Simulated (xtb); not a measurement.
**GFN2-xTB run of CH3ClF2Ge (SMILES F[CH2][GeH]([F])[Cl])**


The results are computed with xtb 6.7.1.

5 further runs of the same task are left out: 2 that didn't finish, 3 set aside as unsound or not needed.

## Step 1: Starting point

CH3ClF2Ge: 8 atoms, total charge 0, spin state singlet. SMILES: `F[CH2][GeH]([F])[Cl]`. The shape comes from GFN2-xTB, which is rough for such elements, and wasn't checked as a minimum. This is one conformer, not always the lowest.

Bond lengths: F1–C2 1.371 Å, C2–Ge3 2.014 Å, Ge3–F4 1.767 Å, Ge3–Cl5 2.087 Å, C2–H6 1.092 Å, C2–H7 1.093 Å, Ge3–H8 1.513 Å. Some angles: F1–C2–Ge3 109.4°, C2–Ge3–F4 101.9°, C2–Ge3–Cl5 114.1°, F4–Ge3–Cl5 105.6°, F1–C2–H6 107.5°, F1–C2–H7 107.6°, Ge3–C2–H6 110.8°, Ge3–C2–H7 111.6°, C2–Ge3–H8 117.6°, F4–Ge3–H8 101.8°.

## Step 2: Energy and gradient at GFN2-xTB

input.xyz

```xyz
8
CH3ClF2Ge
F     -0.12412     0.45214     1.98979
C      0.58577     0.42554     0.81737
Ge    -0.53841    -0.41616    -0.62596
F      0.69211    -1.03355    -1.73298
Cl    -1.65791     0.94982    -1.73724
H      1.49085    -0.15894     0.99492
H      0.85226     1.45637     0.56986
H     -1.30055    -1.67523    -0.27577
```

Launch:

```console
xtb --json --gfn 2 --grad -- input.xyz > xtb.out
```

Log (excerpt; [...] marks lines left out):

```text
* xtb version 6.7.1
[...]
          :  # basis functions                  35          :
[...]
          :  # electrons                        32          :
[...]
          :  Hamiltonian                  GFN2-xTB          :
[...]
          :  net charge                          0          :
          :  unpaired electrons                  0          :
[...]
   *** convergence criteria satisfied after 13 iterations ***
[...]
         ::                     SUMMARY                     ::
         :::::::::::::::::::::::::::::::::::::::::::::::::::::
         :: total energy             -19.696001773267 Eh    ::
         :: gradient norm              0.000475253708 Eh/a0 ::
         :: HOMO-LUMO gap              6.523755165737 eV    ::
         ::.................................................::
         :: SCC energy               -19.753700411662 Eh    ::
         :: -> isotropic ES            0.018842835051 Eh    ::
         :: -> anisotropic ES          0.000287518186 Eh    ::
         :: -> anisotropic XC         -0.003313100423 Eh    ::
         :: -> dispersion             -0.004502128882 Eh    ::
         :: repulsion energy           0.057698638395 Eh    ::
         :: add. restraining           0.000000000000 Eh    ::
         :: total charge              -0.000000000000 e     ::
         :::::::::::::::::::::::::::::::::::::::::::::::::::::
[...]
        16        2.0000           -0.4428520             -12.0506 (HOMO)
        17                         -0.2031084              -5.5269 (LUMO)
[...]
     #   Z          covCN         q      C6AA      α(0)
     1   9 F        0.793    -0.230    11.554     4.015
     2   6 C        3.509     0.057    21.044     6.787
     3  32 Ge       3.354     0.312   175.967    24.352
     4   9 F        0.714    -0.284    12.153     4.117
     5  17 Cl       0.818    -0.081   101.576    15.418
     6   1 H        0.924     0.086     1.920     2.167
     7   1 H        0.924     0.080     1.977     2.199
     8   1 H        0.935     0.060     2.192     2.315
[...]
     #   Z sym  total        # sym  WBO       # sym  WBO       # sym  WBO
 ---------------------------------------------------------------------------
     1   9 F    1.055 --     2 C    0.948
     2   6 C    3.881 --     6 H    0.956     7 H    0.954     1 F    0.948
                             3 Ge   0.790     8 H    0.107
     3  32 Ge   3.946 --     5 Cl   1.231     4 F    1.060     2 C    0.790
                             8 H    0.759
     4   9 F    1.203 --     3 Ge   1.060
     5  17 Cl   1.451 --     3 Ge   1.231
     6   1 H    0.993 --     2 C    0.956
     7   1 H    0.994 --     2 C    0.954
     8   1 H    0.996 --     3 Ge   0.759     2 C    0.107
 ---------------------------------------------------------------------------
[...]
molecular dipole:
                 x           y           z       tot (Debye)
 q only:       -0.096       0.018       0.266
   full:       -0.028       0.109       0.323       0.868
molecular quadrupole (traceless):
[...]
          | TOTAL ENERGY              -19.696001773267 Eh   |
          | GRADIENT NORM               0.000475253708 Eh/α |
          | HOMO-LUMO GAP               6.523755165737 eV   |
           -------------------------------------------------
[...]
```

Standard error:

```text
normal termination of xtb
```

It took 0.042 s on 1 thread of Intel Xeon Platinum 8488C (Sapphire Rapids), shared host.

## Step 3: Energy and forces at GFN2-xTB (ddCOSMO ch2cl2)

mol.json

```json
{
 "schema_name": "qcschema_molecule",
 "schema_version": 2,
 "symbols": [
  "F",
  "C",
  "Ge",
  "F",
  "Cl",
  "H",
  "H",
  "H"
 ],
 "geometry": [
  -0.23455281,
  0.85442077,
  3.76015815,
  1.10694487,
  0.80415406,
  1.54460544,
  -1.01744744,
  -0.78642842,
  -1.18289296,
  1.30789835,
  -1.95312644,
  -3.27485758,
  -3.13299584,
  1.79489967,
  -3.28290781,
  2.81729819,
  -0.30035307,
  1.88012632,
  1.61053799,
  2.75214044,
  1.07687933,
  -2.45768331,
  -3.1657259,
  -0.52112977
 ],
 "molecular_charge": 0,
 "molecular_multiplicity": 1
}
```

Launch:

```console
xtb mol.json --cosmo ch2cl2 --grad --gfn 2 -v > run.log
```

Log (excerpt; [...] marks lines left out):

```text
* xtb version 6.7.1
[...]
      * Solvation model:               COSMO
        Solvent                        ch2cl2
[...]
        Solvent mass                       8.4930E+01 g/mol
[...]
          :  # basis functions                  35          :
[...]
          :  # electrons                        32          :
[...]
          :  Hamiltonian                  GFN2-xTB          :
[...]
          :  net charge                          0          :
          :  unpaired electrons                  0          :
[...]
   *** convergence criteria satisfied after 13 iterations ***
[...]
         ::                     SUMMARY                     ::
         :::::::::::::::::::::::::::::::::::::::::::::::::::::
         :: total energy             -19.716654694683 Eh    ::
         :: total w/o Gsasa/hb       -19.701366465399 Eh    ::
         :: gradient norm              0.010045339133 Eh/a0 ::
         :: HOMO-LUMO gap              6.557017491935 eV    ::
         ::.................................................::
         :: HOMO orbital eigv.       -11.905879819691 eV    ::
         :: LUMO orbital eigv.        -5.348862327756 eV    ::
         ::.................................................::
         :: SCC energy               -19.774353332528 Eh    ::
         :: -> isotropic ES            0.024619517770 Eh    ::
         :: -> anisotropic ES         -0.000149727574 Eh    ::
         :: -> anisotropic XC         -0.003024263914 Eh    ::
         :: -> dispersion             -0.004445799390 Eh    ::
         :: -> Gsolv                  -0.021447036450 Eh    ::
         ::    -> Gelec               -0.006158807166 Eh    ::
[...]
        16        2.0000           -0.4375330             -11.9059 (HOMO)
        17                         -0.1965671              -5.3489 (LUMO)
[...]
molecular dipole:
                 x           y           z       tot (Debye)
 q only:       -0.062       0.014       0.395
   full:       -0.011       0.106       0.375       0.991
molecular quadrupole (traceless):
[...]
          | TOTAL ENERGY              -19.716654694683 Eh   |
          | GRADIENT NORM               0.010045339133 Eh/α |
          | HOMO-LUMO GAP               6.557017491935 eV   |
           -------------------------------------------------
[...]
```

Standard error:

```text
normal termination of xtb
```

Run time: 0.17 s. Hardware: 1 thread of Intel Xeon Platinum 8488C (Sapphire Rapids), shared host.

## Step 4: Summary of results

At GFN2-xTB:

```
                                        quantity          value
                         gas phase: total energy   -19.69600 Eh
                        gas phase: dipole moment         0.87 D
                          gas phase: HOMO energy      -12.05 eV
                          gas phase: LUMO energy       -5.53 eV
                        gas phase: HOMO–LUMO gap        6.52 eV
                    gas phase: dispersion energy  -11.82 kJ/mol
             gas phase: largest force on an atom     0.012 eV/Å
       gas phase: mean polarisability (D4 model)     61.4 bohr³
                   ddCOSMO, ch2cl2: total energy   -19.71665 Eh
                  ddCOSMO, ch2cl2: dipole moment         0.99 D
                    ddCOSMO, ch2cl2: HOMO energy      -11.91 eV
                    ddCOSMO, ch2cl2: LUMO energy       -5.35 eV
                  ddCOSMO, ch2cl2: HOMO–LUMO gap        6.56 eV
              ddCOSMO, ch2cl2: dispersion energy  -11.67 kJ/mol
     ddCOSMO, ch2cl2: solvent term in the energy   -56.3 kJ/mol
       ddCOSMO, ch2cl2: largest force on an atom     0.340 eV/Å
 ddCOSMO, ch2cl2: mean polarisability (D4 model)     61.1 bohr³
energy change from gas to solvent at fixed shape      -0.562 eV
```

What this shows: The solvent model (ddCOSMO, ch2cl2) lowers the energy by 0.56 eV (−54.2 kJ/mol) at the same shape. The largest force (ddCOSMO, ch2cl2) is 0.34 eV/Å: the shape isn't a stationary point for this species at this level.
